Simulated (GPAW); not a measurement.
Runs of GPAW 26.7.0 on Ta3AsAu2O13. The typed cell holds 19 atoms: a = 5.724 Å, b = 6.389 Å, c = 8.473 Å, α = 80.92°, β = 88.19°, γ = 78.31°. The cell was built by a generator and needn't be a form met in nature.

```tsv
task	level	potentials or basis	cell	k mesh	ranks	band path	band points	optimizer	fmax	gap on the mesh (eV)	pressure (GPa)	largest force (eV/Å)
band structure	PBEsol	PAW data sets generated in the run's folder for this functional, pw	as given	4 × 3 × 3	4	XGY,LGZ,NGM,RG	80	-	-	1.28	-2.5	(a)
relaxation of cell and atoms	PBE	GPAW PAW data sets (gpaw-data 1.2.1), pw	relaxed	4 × 3 × 3	4	-	-	BFGS	0.02 eV/Å	(c)	0.0	0.02
single point	PBE	GPAW PAW data sets (gpaw-data 1.2.1), pw	as given	5 × 5 × 4	4	-	-	-	-	1.28	2.2	0.49
band structure	LDA	the program's PAW data sets (release 1.2.1) made for this functional, pw	as given	4 × 3 × 3	4	XGY,LGZ,NGM,RG	80	-	-	1.25	(b)	0.78
band structure	r2SCAN	GPAW PAW data sets (gpaw-data 1.2.1), pw	as given	4 × 3 × 3	8	XGY,LGZ,NGM,RG	80	-	-	1.57	-2.9	0.62
```

Alike in all rows: no spin polarisation; cutoff (eV) 800; smearing fermi-dirac 0.05 eV.

**Question.** Fill in the values left out.

**Answer.** (a) 0.39; (b) -7.3; (c) 1.19.

Caveats: with this Au data set, volumes or pressures lay over 1.5 % or 2 GPa off other programs in two to four cells of ten; spin-orbit coupling is left out, which moves the levels of the heavy elements; an odd mesh through Γ misses points on the zone boundary, where band edges often lie (some runs); the real-space grid changes only in steps as the cell moves (some runs); the PAW data sets were made with another functional, which shifts forces and pressure a little (some runs).

A k mesh can miss the band edges, and the runs leave out spin-orbit coupling on As, Au, Ta.

Not every run made on this cell is shown here.

Wall time of the runs with 19 atoms in the input: PBE single point, 5.8 min on 4 MPI ranks; PBEsol band structure, 19 min on 4 MPI ranks; LDA band structure, 25 min on 4 MPI ranks; r2SCAN band structure, 30 min on 8 MPI ranks; PBE cell relaxation, 53 min on 4 MPI ranks. They ran on various AMD EPYC and Intel Xeon processors. This isn't a like-for-like benchmark. The hosts were shared, so the times are rough.
